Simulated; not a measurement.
# GdCu2Si2 (ThCr2Si2 type): the equilibrium volume, part 4 of 4

At what volume is GdCu2Si2 (ThCr2Si2 type) free of pressure?

DFT r²SCAN, scalar-relativistic, plane waves, PAW (the target; the first runs use scalar-relativistic PBE). The steps go on from the part before.

### Step 5. Stepping to 15.775 Å³/atom, shape and atoms relaxed

input.yaml reads:

```yaml
crystal:
  lattice:
    - [-1.9962505894, 1.9962505894, 4.948129944]
    - [1.9962505894, -1.9962505894, 4.948129944]
    - [1.9962505894, 1.9962505894, -4.948129944]
  atoms:
    - { symbol: Gd, position: [0.0, 0.0, 0.0], spin: 7.77 }
    - { symbol: Cu, position: [0.75, 0.25, 0.5] }
    - { symbol: Cu, position: [0.25, 0.75, 0.5] }
    - { symbol: Si, position: [0.3806748411, 0.3806748411, 0.0] }
    - { symbol: Si, position: [0.6193251589, 0.6193251589, 0.0] }
basis:
  ecutwfc: 500
  ecutrho_ratio: 4
kpoints:
  mp_grid: { grid: [10, 10, 10] }
hamiltonian:
  xc: r2scan
scf:
  occupations: { method: gaussian, width: 0.05 }
output:
  forces: true
  stress: true
  eigenvalues: true
  populations: true
magnetization:
  spin_polarized: true
relax:
  f_tol: 0.01
  max_steps: 40
  cell: { stress_tol: 0.1, fix: [volume] }
```

Run with:

```bash
$ dft run input.yaml --threads 4 --pin off --max-ram 8192MiB --backend cpu --events-out ev --progress --plain --runs-dir out
```

Output:

```text
Warning: RAYON_NUM_THREADS=4 ignored (pool sized by the plan → 4); use --threads N
basis.fft_grid_basis auto: the FFT boxes are laid along the combinations [[1, 0, 1], [0, 1, 1], [0, 0, 1]] of the cell's own vectors, 3.993, 3.993 and 5.697 Å long. The dense box has 30×30×45 points. Along the cell's own vectors, as sized, it would have 45×45×45, 2.25 times as many. Of the 16 symmetry operations that the crystal satisfies within crystal.symmetry.tolerance (time reversal apart; of a slab, those that keep its plane) the dense box along the cell's own vectors carries 16, and the one as laid loses 12 of those. basis.fft_grid_basis: typed keeps the cell's own vectors: state it where this run's energies or levels are differenced outside the engine with another run's, or held beside a run that keeps those vectors.
Gd: projections on atomic orbitals take those of the free atom [Kr 4d10] 4f7 5s2 5p6 5d1 6s2, of charge +0.00 (hamiltonian.pseudopotentials.projection_atoms); the dataset's partial waves leave at most 2.5e-4 of an orbital's norm unspanned inside its sphere
Engine: dft, aarch64-unknown-linux-gnu
Pseudopotentials: kind: paw
Pseudopotential: Gd, paw, valence charge 18, recommended cutoff 500 eV (meta_gga), Gd.paw
Pseudopotential: Cu, paw, valence charge 19, recommended cutoff 500 eV (meta_gga), Cu.paw
Pseudopotential: Si, paw, valence charge 4, recommended cutoff 500 eV (meta_gga), Si.paw
Functional definition: r2SCAN
  parameter k0 = 0.174
  parameter k1 = 0.065
  parameter a1 = 4.9479
  exchange = r2scan_x(k0 = k0, k1 = k1, a1 = a1)
  correlation = r2scan_c
Crystal: 5 atoms, lattice volume = 78.874 Å³
Basis set: ecut = 500 eV, 2043 PW (Γ), FFT grids on a1+a3, a2+a3, a3, exchange–correlation on 120×120×180 points (64 copies of the dense FFT grid, shifted against one another)
Bands: 44, of which v1, the nominal top of the filled ones, is band 32 counted from 1 (31 counted from 0)
Symmetry: 16 space group operations
Space group: I4/mmm (ITA 139), of the structure as read, at distance tolerance 4.3e-5 Å
Magnetic group: BNS 139.531 (UNI 1191), of the structure as read, at distance tolerance 4.3e-5 Å
k-points: 102 of 1000
Non-local potential: Gd, projectors of the file, l = 0: 3, l = 1: 2, l = 2: 2, l = 3: 3
Non-local potential: Cu, projectors of the file, l = 0: 3, l = 1: 2, l = 2: 3, l = 3: 1
Non-local potential: Si, projectors of the file, l = 0: 2, l = 1: 2, l = 2: 2
PAW form: soft (Blöchl's): semilocal exchange-correlation on the pseudo side does not see the compensation charge
PAW frozen core: Gd, regenerated for the run's functional (the file was generated under x = pbe(κ = 0.804, μ = 0.2195149727645171), c = pbe(β = 0.06672455060314922))
PAW frozen core: Cu, regenerated for the run's functional (the file was generated under x = pbe(κ = 0.804, μ = 0.2195149727645171), c = pbe(β = 0.06672455060314922))
PAW frozen core: Si, regenerated for the run's functional (the file was generated under x = pbe(κ = 0.804, μ = 0.2195149727645171), c = pbe(β = 0.06672455060314922))
PAW one-centre angular grid: Gd, 2702 points (default); XC on 224 Gauss nodes
PAW one-centre angular grid: Cu, 590 points (default); XC on 160 Gauss nodes
PAW one-centre angular grid: Si, 302 points (default); XC on 160 Gauss nodes
Initial density: superposition of atomic densities (chi_scale 0.1, normalization cell, long waves kept (reshape's long-wave potential 0.00 eV rms))
Starting moments: Σ|m| = 7.77 μB on 1 of 5 sites
Initial wavefunctions: pseudopotential atomic-orbital guess
Functional: x = r2scan, c = r2scan; τ floored in thin density (d = 2e-4 eV/Å³)
SCF iter   1: F=—  HF=-23903.721972 eV  |F-HF|=—  |Δ(HF+E_count)|=         —  Δρ=2.78e-1 (↑2.68e-1 ↓2.78e-1)  dr2=2.10e2  dr2_τ=2.58e-1  dr2_m=9.34e-2  M=7.302 μB ∫|m|=7.453 μB  β_m=1.00  ethr=3.10e-3  ⟨swp⟩=6.6  Hψ=35231  notcnv=0  defer=19
Mixer restart at iter 1: flushing history
preconditioner: auto → Kerker (q_TF=auto, 2.635 Å⁻¹)  [metal: Δε(μ)=0.003 eV  Ē_g=9.097 eV  σ=0.050 eV  W_gap=0.04  n_scr=32 (ndim 8)  ℏωp=28.4 eV  f_vac=0.000  D(μ)=5.85/eV (n_scr^D=76)]
spin=Collinear: Kerker preconditioning applied to the charge; magnetization (m = ρ↑ − ρ↓) channel mixes plain (no charge-response kernel on spin).
SCF iter   2: F=—  HF=-23896.171116 eV  |F-HF|=—  |Δ(HF+E_count)|=    7.55e0  Δρ=1.13e-1 (↑1.01e-1 ↓1.13e-1)  dr2=1.67e1  dr2_τ=2.48e-1  dr2_m=9.81e-2  M=6.976 μB ∫|m|=7.138 μB  β_m=1.00  ethr=3.10e-3  ⟨swp⟩=4.0  Hψ=27303  notcnv=0  defer=685  κ⁻¹=1.0e0(r=1)
SCF iter   3: F=—  HF=-23889.293681 eV  |F-HF|=—  |Δ(HF+E_count)|=    6.88e0  Δρ=2.03e-2 (↑1.65e-2 ↓2.03e-2)  dr2=8.02e-1  dr2_τ=6.42e-3  dr2_m=1.38e-2  M=6.939 μB ∫|m|=7.151 μB  β_m=1.00  ethr=3.10e-3  ⟨swp⟩=3.2  Hψ=23280  notcnv=0  defer=752  κ⁻¹=2.6e-3(r=2)
SCF iter   4: F=—  HF=-23889.561183 eV  |F-HF|=—  |Δ(HF+E_count)|=   2.68e-1  Δρ=1.80e-2 (↑1.66e-2 ↓1.80e-2)  dr2=1.28e0  dr2_τ=2.72e-3  dr2_m=1.14e-3  M=6.953 μB ∫|m|=7.181 μB  β_m=1.00  ethr=1.25e-3  ⟨swp⟩=2.5  Hψ=19282  notcnv=0  defer=758  κ⁻¹=1.8e-4(r=3)
SCF iter   5: F=—  HF=-23889.798270 eV  |F-HF|=—  |Δ(HF+E_count)|=   2.37e-1  Δρ=9.41e-3 (↑9.41e-3 ↓8.21e-3)  dr2=1.70e-1  dr2_τ=7.10e-4  dr2_m=1.09e-3  M=7.009 μB ∫|m|=7.233 μB  β_m=1.00  ethr=1.25e-3  ⟨swp⟩=2.2  Hψ=14763  notcnv=0  defer=762  κ⁻¹=6.7e-5(r=4)
SCF iter   6: F=—  HF=-23890.086828 eV  |F-HF|=—  |Δ(HF+E_count)|=   2.89e-1  Δρ=1.81e-2 (↑1.70e-2 ↓1.81e-2)  dr2=8.38e-1  dr2_τ=1.49e-3  dr2_m=1.02e-3  M=7.054 μB ∫|m|=7.290 μB  β_m=1.00  ethr=2.65e-4  ⟨swp⟩=3.0  Hψ=18540  notcnv=0  defer=767  κ⁻¹=7.4e-6(r=5)
SCF iter   7: F=—  HF=-23889.928212 eV  |F-HF|=—  |Δ(HF+E_count)|=   1.59e-1  Δρ=7.10e-3 (↑6.57e-3 ↓7.10e-3)  dr2=1.47e-1  dr2_τ=2.12e-4  dr2_m=1.36e-3  M=7.062 μB ∫|m|=7.309 μB  β_m=1.00  ethr=2.65e-4  ⟨swp⟩=2.3  Hψ=14270  notcnv=0  defer=775  κ⁻¹=4.6e-6(r=6)
SCF iter   8: F=—  HF=-23889.901353 eV  |F-HF|=—  |Δ(HF+E_count)|=   2.69e-2  Δρ=3.35e-3 (↑2.84e-3 ↓3.35e-3)  dr2=3.76e-2  dr2_τ=1.04e-4  dr2_m=7.44e-4  M=7.066 μB ∫|m|=7.318 μB  β_m=1.00  ethr=2.30e-4  ⟨swp⟩=2.0  Hψ=11677  notcnv=0  defer=771  κ⁻¹=9.1e-7(r=7)
SCF iter   9: F=—  HF=-23889.923558 eV  |F-HF|=—  |Δ(HF+E_count)|=   2.22e-2  Δρ=6.04e-3 (↑6.04e-3 ↓6.03e-3)  dr2=7.55e-2  dr2_τ=9.52e-5  dr2_m=3.81e-4  M=7.069 μB ∫|m|=7.326 μB  β_m=1.00  ethr=5.88e-5  ⟨swp⟩=2.1  Hψ=15135  notcnv=0  defer=772  κ⁻¹=4.7e-8(r=8)
[... 9 lines left out ...]
SCF iter  19: F=-23889.916796 eV  HF=-23889.916796 eV  |F-HF|=2.13e-8  |Δ(HF+E_count)|=   1.32e-8  Δρ=4.07e-6 (↑4.07e-6 ↓3.93e-6)  dr2=3.00e-8  dr2_τ=1.22e-10  dr2_m=8.83e-11  M=7.063 μB ∫|m|=7.314 μB  ethr=1.32e-10  ⟨swp⟩=4.5  Hψ=29139  notcnv=0
SCF 1 converged in 19 iterations: F = -23889.916796 eV  dr2 = 3.00e-8
relax step   1: F+E_penalty+E_count = -23889.91679576 eV  Δ(F+E_penalty+E_count) = +0.000e0 eV  max|allowed force component| = 6.658e-3 eV/Å  Δτ_max = 0.0000 Å  P = +0.000 GPa  Ω = 78.874 Å³  fix = [volume]  reactions: volume +0.000 GPa  (19 SCF iters, dr2 threshold 1.00e-7 eV, accepted)
Initial density: handed on by an earlier stage of this run
Starting moments: Σ|m| = 7.77 μB on 1 of 5 sites; this step starts from the density that it was given
Initial wavefunctions: pseudopotential atomic-orbital guess (no wavefunctions were taken with the density)
iter 1 solved again at ethr=3.78e-7 eV; its pass at ethr=3.10e-3 eV (dr2=2.42e-4 eV) is discarded
SCF iter   1: F=—  HF=-23889.916800 eV  |F-HF|=—  |Δ(HF+E_count)|=         —  Δρ=7.02e-6 (↑7.02e-6 ↓4.42e-6)  dr2=4.95e-8  dr2_τ=2.97e-10  dr2_m=7.07e-9  M=7.063 μB ∫|m|=7.314 μB  β_m=1.00  ethr=3.78e-7  ⟨swp⟩=3.0  Hψ=57762  notcnv=0
eigensolver tolerance schedule: the retry pair's looser diagonalisation over-reported the residual by 4894.18 of it (diagonalisation noise at 1.48 of the residual, at the tolerance the schedule requests for it); recorded, not acted on — ethr = c·dr2/N_el stays at c = 1.0e-1
preconditioner: auto → Kerker (q_TF=auto, 2.635 Å⁻¹)  [metal: Δε(μ)=0.032 eV  Ē_g=10.289 eV  σ=0.050 eV  W_gap=0.35  n_scr=32 (ndim 8)  ℏωp=28.4 eV  f_vac=0.000  D(μ)=1.07/eV (n_scr^D=2)]
spin=Collinear: Kerker preconditioning applied to the charge; magnetization (m = ρ↑ − ρ↓) channel mixes plain (no charge-response kernel on spin).
SCF iter   2: F=—  HF=-23889.916796 eV  |F-HF|=—  |Δ(HF+E_count)|=   4.03e-6  Δρ=6.10e-6 (↑6.10e-6 ↓1.72e-6)  dr2=2.21e-8  dr2_τ=6.86e-10  dr2_m=7.58e-9  M=7.063 μB ∫|m|=7.314 μB  β_m=1.00  ethr=7.73e-11  ⟨swp⟩=3.0  Hψ=20841  notcnv=0  κ⁻¹=1.0e0(r=1)
SCF iter   3: F=—  HF=-23889.916796 eV  |F-HF|=—  |Δ(HF+E_count)|=   7.44e-9  Δρ=3.42e-6 (↑3.42e-6 ↓1.68e-6)  dr2=1.31e-8  dr2_τ=7.27e-11  dr2_m=1.02e-9  M=7.063 μB ∫|m|=7.314 μB  β_m=1.00  ethr=3.45e-11  ⟨swp⟩=2.0  Hψ=10188  notcnv=0  κ⁻¹=8.1e-3(r=2)
SCF iter   4: F=—  HF=-23889.916796 eV  |F-HF|=—  |Δ(HF+E_count)|=   5.40e-9  Δρ=1.27e-6 (↑7.93e-7 ↓1.27e-6)  dr2=2.26e-9  dr2_τ=3.69e-11  dr2_m=1.06e-10  M=7.063 μB ∫|m|=7.314 μB  β_m=1.00  ethr=2.05e-11  ⟨swp⟩=2.0  Hψ=12556  notcnv=0  κ⁻¹=5.3e-3(r=3)
SCF iter   5: F=—  HF=-23889.916796 eV  |F-HF|=—  |Δ(HF+E_count)|=  5.20e-10  Δρ=7.61e-7 (↑7.61e-7 ↓5.14e-7)  dr2=9.95e-10  dr2_τ=7.38e-12  dr2_m=2.80e-11  M=7.063 μB ∫|m|=7.314 μB  β_m=1.00  ethr=3.53e-12  ⟨swp⟩=2.0  Hψ=13603  notcnv=0  κ⁻¹=9.2e-4(r=4)
SCF iter   6: F=—  HF=-23889.916796 eV  |F-HF|=—  |Δ(HF+E_count)|=  9.09e-10  Δρ=5.28e-7 (↑5.25e-7 ↓5.28e-7)  dr2=6.26e-10  dr2_τ=2.10e-12  dr2_m=1.53e-13  M=7.063 μB ∫|m|=7.314 μB  β_m=1.00  ethr=1.56e-12  ⟨swp⟩=2.0  Hψ=13862  notcnv=0  κ⁻¹=1.3e-4(r=5)
SCF iter   7: F=—  HF=-23889.916796 eV  |F-HF|=—  |Δ(HF+E_count)|=  1.06e-10  Δρ=4.93e-7 (↑4.93e-7 ↓4.11e-7)  dr2=5.22e-10  dr2_τ=1.56e-12  dr2_m=1.44e-11  M=7.063 μB ∫|m|=7.314 μB  β_m=1.00  ethr=1.00e-12  ⟨swp⟩=1.5  Hψ=9996  notcnv=0  κ⁻¹=2.6e-5(r=6)
SCF iter   8: F=-23889.916796 eV  HF=-23889.916796 eV  |F-HF|=4.37e-11  |Δ(HF+E_count)|=  1.06e-10  Δρ=1.56e-7 (↑1.39e-7 ↓1.56e-7)  dr2=6.58e-11  dr2_τ=1.45e-13  dr2_m=6.68e-13  M=7.063 μB ∫|m|=7.314 μB  ethr=1.00e-12  ⟨swp⟩=3.1  Hψ=35613  notcnv=0
SCF 2 converged in 8 iterations: F = -23889.916796 eV  dr2 = 6.58e-11
relax step   2: F+E_penalty+E_count = -23889.91679577 eV  Δ(F+E_penalty+E_count) = -1.341e-8 eV  max|allowed force component| = 6.600e-3 eV/Å  Δτ_max = 0.0000 Å  P = -0.000 GPa  Ω = 78.874 Å³  fix = [volume]  reactions: volume -0.000 GPa  stress off target by 4.51e-2 GPa on what of the cell is left free  SCF on the basis re-selected at this cell (its energy is not comparable with the rows above)  (8 SCF iters)
basis re-selected at this cell: Δ(F+E_penalty+E_count) = -1.341e-8 eV, ΔP = -0.000 GPa vs the last step (what re-selecting the basis moved, of the pressure what is left beyond the Pulay correction that the steps carried, after the strain that the cell walked since its last selection, with what the two solves' SCF thresholds leave and, on support functions, any second-order correction that the steps lacked; it is no measure of the basis error at this ecutwfc). This SCF's stress stands 4.51e-2 GPa from its target on what of the cell is left free (relax.cell.stress_tol is 1.00e-1 GPa) and its largest allowed force component is 6.60e-3 eV/Å (relax.f_tol is 1.00e-2 eV/Å): within both
SCF converged after 8 iterations
Stability not checked: this state was not tested for a lower state beside it, because the mixer in use, unlike msr1, does not test its closes by its own steps (another_mixer; see scf.mixing.algorithm and scf.lower_state_search)
Magnetization: 7.0630 μB (35.5315 up, 28.4685 down)
Absolute magnetization: 7.3194 μB (∫|ρ↑−ρ↓|, with the PAW one-centre terms)
Spin contamination: 0.0329 ħ² per cell (⟨S²⟩ above its minimum at these occupations)
Per-site moments (μB) at R_I (Å): [(7.061385856991844, 1.2623102129499169), (-0.014197756968941256, 0.9811399388821598), (-0.014197756968941348, 0.9811399388821598), (-0.028423951774045768, 0.9742200465123193), (-0.028423951774045483, 0.9742200465123193)]
Free energy (F): -23889.916796 eV
Harris-Foulkes:  -23889.916796 eV  (|F-HF|=4.37e-11)
Internal energy: -23889.915453 eV  (E = F + TS)
E sigma→0 (E₀):  -23889.916124 eV
Entropy (-TS):   -0.001343 eV (-0.269 meV/atom)
Fermi energy:    14.060400 eV
--- Per-component energies (eV) ---
  E_band       = -845.079149
  E_kinetic    = 1088.106928
  E_local      = -12499.825117  (includes V_loc(G=0)·N_el)
  E_nonlocal   = 1115.568225
  E_hartree    = 5560.801739
  E_xc         = -501.177833
  E_vxc        = -639.477259  (∫ρ·V_xc dr)
  E_paw        = -10855.815088  (= ΣΔE_a)
  E_vpaw       = -1068.791494  (= ΣTr[D̂ρ^β])
  E_aug_tail   = 0.000310  (compensation charges beyond the density's cutoff)
  E_vtau       = 37.734756  (kinetic-family band-sum trace: ∫τ·v_τ [+ j·A + Jᵃ·Aᵃ] dr)
  E_ewald      = -7797.158860
  E_core_change = -0.415757  (= ΣΔE_core)
  E_smearing   = -0.001343  (= −TS)
  E_closure    = 0.000000  (closes the sum)
  Σ components = -23889.916796   (vs F -23889.916796, Δ=0.00e0)
--- Forces (eV/Å), atoms counted from 1 ---
  atom   1  Gd    -0.00000000     0.00000000     0.00000000
  atom   2  Cu     0.00000000    -0.00000000     0.00000000
  atom   3  Cu    -0.00000000     0.00000000    -0.00000000
  atom   4  Si     0.00000000     0.00000000     0.00659969
  atom   5  Si    -0.00000000    -0.00000000    -0.00659969
  max |Σ_I F_I| component: 1.73e-17 eV/Å
--- Stress (GPa, compression-positive) ---
       -0.022559      -0.000000       0.000000
       -0.000000      -0.022559      -0.000000
        0.000000      -0.000000       0.045077
  P = ⅓ Tr σ = -0.0000 GPa (-0.000 kbar)
--- Band table (eV; the first three rows and the last of 204) ---
  k-point 0 ↑: bands = ["-103.2109", "-103.2088", "-59.0356", "-59.0326", "-59.0182", "-59.0182", "-59.0019", "-59.0019", "-32.6554", "-9.4610", "-9.3686", "-9.3686", "2.2656", "6.7740", "7.5197", "8.8216", "8.8216", "8.8415", "8.8805", "8.8805", "8.9033", "8.9436", "9.5674", "9.5674", "9.6000", "10.3675", "10.4334", "10.4334", "10.5839", "10.7855", "10.8700", "11.2783", "12.0092", "12.0092", "12.9638", "14.9261", "14.9261", "16.5622", "16.6898", "17.9474", "18.3014", "18.7623", "19.3962", "19.3962"]
  k-point 1 ↑: bands = ["-103.2108", "-103.2089", "-59.0354", "-59.0327", "-59.0184", "-59.0165", "-59.0036", "-59.0018", "-32.6543", "-9.4572", "-9.3870", "-9.3823", "2.4652", "6.7347", "7.6678", "8.8007", "8.8376", "8.8392", "8.8822", "8.8877", "8.8926", "8.9390", "9.3865", "9.5951", "9.6982", "10.1050", "10.3151", "10.5411", "10.7488", "10.7887", "10.8174", "10.9291", "11.9528", "12.0810", "12.6821", "13.8189", "15.5280", "17.2029", "17.3747", "17.5185", "18.3122", "19.4224", "19.7380", "20.0905"]
  k-point 2 ↑: bands = ["-103.2105", "-103.2091", "-59.0350", "-59.0331", "-59.0188", "-59.0121", "-59.0081", "-59.0014", "-32.6512", "-9.4475", "-9.4305", "-9.4180", "2.9998", "6.6623", "7.9167", "8.7620", "8.8227", "8.8692", "8.8700", "8.8870", "8.9237", "8.9386", "9.1439", "9.6261", "9.6914", "9.8217", "9.9855", "10.4709", "10.6587", "10.6903", "10.7121", "10.9408", "11.8913", "12.1234", "12.2623", "12.8181", "16.7813", "17.0762", "17.6855", "18.0752", "18.9082", "19.0104", "19.7858", "20.0125"]
  k-point 101 ↓: bands = ["-103.2245", "-103.2224", "-59.0423", "-59.0393", "-59.0351", "-59.0351", "-59.0188", "-59.0188", "-28.9762", "-6.9293", "-6.7595", "-6.7595", "3.7283", "3.9865", "8.6987", "9.4200", "9.4200", "9.6085", "9.8984", "10.2018", "10.2780", "10.2780", "10.8534", "11.2703", "12.2323", "12.2323", "13.5379", "13.7249", "15.6691", "15.6780", "15.7713", "15.7713", "15.9794", "16.1941", "16.1941", "16.3487", "16.3487", "16.6875", "17.4861", "17.7623", "19.1780", "19.2145", "19.2145", "19.4223"]
--- Relaxed structure (1 steps of the walk, 1 accepted, 1 SCFs on fresh bases) ---
  F+E_penalty+E_count = -23889.91679577 eV   max|allowed force component| = 6.600e-3 eV/Å   (the final SCF, on the basis selected at the relaxed cell)
  cell:  # Å, volume = 78.8735 Å³
    - [-1.9962505894, 1.9962505894, 4.948129944]
    - [1.9962505894, -1.9962505894, 4.948129944]
    - [1.9962505894, 1.9962505894, -4.948129944]
  atoms:
    - { symbol: Gd, position: [0.0, 0.0, 0.0] }
    - { symbol: Cu, position: [0.75, 0.24999999999999997, 0.49999999999999994] }
    - { symbol: Cu, position: [0.24999999999999997, 0.75, 0.49999999999999994] }
    - { symbol: Si, position: [0.3806748411, 0.3806748411, 0.0] }
    - { symbol: Si, position: [0.6193251589, 0.6193251589, 0.0] }
--- Löwdin populations: 5 sites ---
  site symbol       q [e]    m [muB]
     0     Gd     17.8631     7.2086
     1     Cu     18.3180    -0.0120
     2     Cu     18.3180    -0.0120
     3     Si      4.5396    -0.0596
     4     Si      4.5396    -0.0596
  spilling = 0.006588 (of n_electrons = 64.000000)
```

Wall time 72 s (4 threads of Arm Neoverse V2, shared host); peak memory 1.1 GiB.

The steps of the relaxation:

```
step  energy from step 1 (meV/atom)  largest force component (eV/Å)  pressure (GPa)  volume (Å³/atom)
   1                            0.0                           0.007            0.00            15.775
   2                            0.0                           0.007            0.00            15.775
```

Step 1 is the start. Step 2 repeats the geometry before it on a plane-wave basis chosen anew for the final cell, which leaves the energy as it was. The run keeps the 16 symmetry operations that it found, so it can't reach a distortion that breaks them.

This gives: volume 15.775 Å³/atom, pressure 0.00 GPa, a metal on this mesh, moments in the atoms' spheres Gd 7.06 μB.

### Step 6. Pressure against volume so far

```
step   level      mesh       relaxed  volume (Å³/atom)  pressure (GPa)
   2     PBE     8×8×8           all            16.056           -0.05
   3  r²SCAN  10×10×10  shape, atoms            16.056           -2.08
   4  r²SCAN  10×10×10  shape, atoms            15.833           -0.45
   5  r²SCAN  10×10×10  shape, atoms            15.775            0.00
```

How the cell compares, before and after:

| cell as typed | before | after | change |
| --- | --- | --- | --- |
| a (Å) | 5.803 | 5.697 | -1.8 % |
| b (Å) | 5.803 | 5.697 | -1.8 % |
| c (Å) | 5.803 | 5.697 | -1.8 % |
| α (°) | 140.73 | 138.97 | -1.76° |
| β (°) | 140.73 | 138.97 | -1.76° |
| γ (°) | 56.74 | 59.41 | +2.67° |
| volume (Å³/atom) | 15.525 | 15.775 | +1.6 % |
| shortest distance (Å) | 2.325 | 2.362 | +1.6 % |
| space group | I4/mmm | I4/mmm | same |

### Step 7. What came out

The summary covers parts 1 to 4. Changes of volume or cell count from the first structure of part 1.

```
               quantity                                                                      value
                 volume                                                             15.775 Å³/atom
               pressure                                                                   0.00 GPa
      conventional cell  a = 3.993 Å, b = 3.993 Å, c = 9.896 Å, α = 90.00°, β = 90.00°, γ = 90.00°
        gap on the mesh                                                               none (metal)
spin moments in spheres                                                                 Gd 7.06 μB
```

What this shows: Over the 4 runs shown the cell moved from 15.53 to 15.77 Å³/atom, a change of +1.6 %, where the pressure is zero within 0.01 GPa. r²SCAN puts the volume about 2 % below the PBE estimate, which also had a coarser mesh. No U acts on the 4f shell, so its levels can lie too near the Fermi level. Spin–orbit coupling is left out, though the cell holds Gd; it splits the 4f levels.
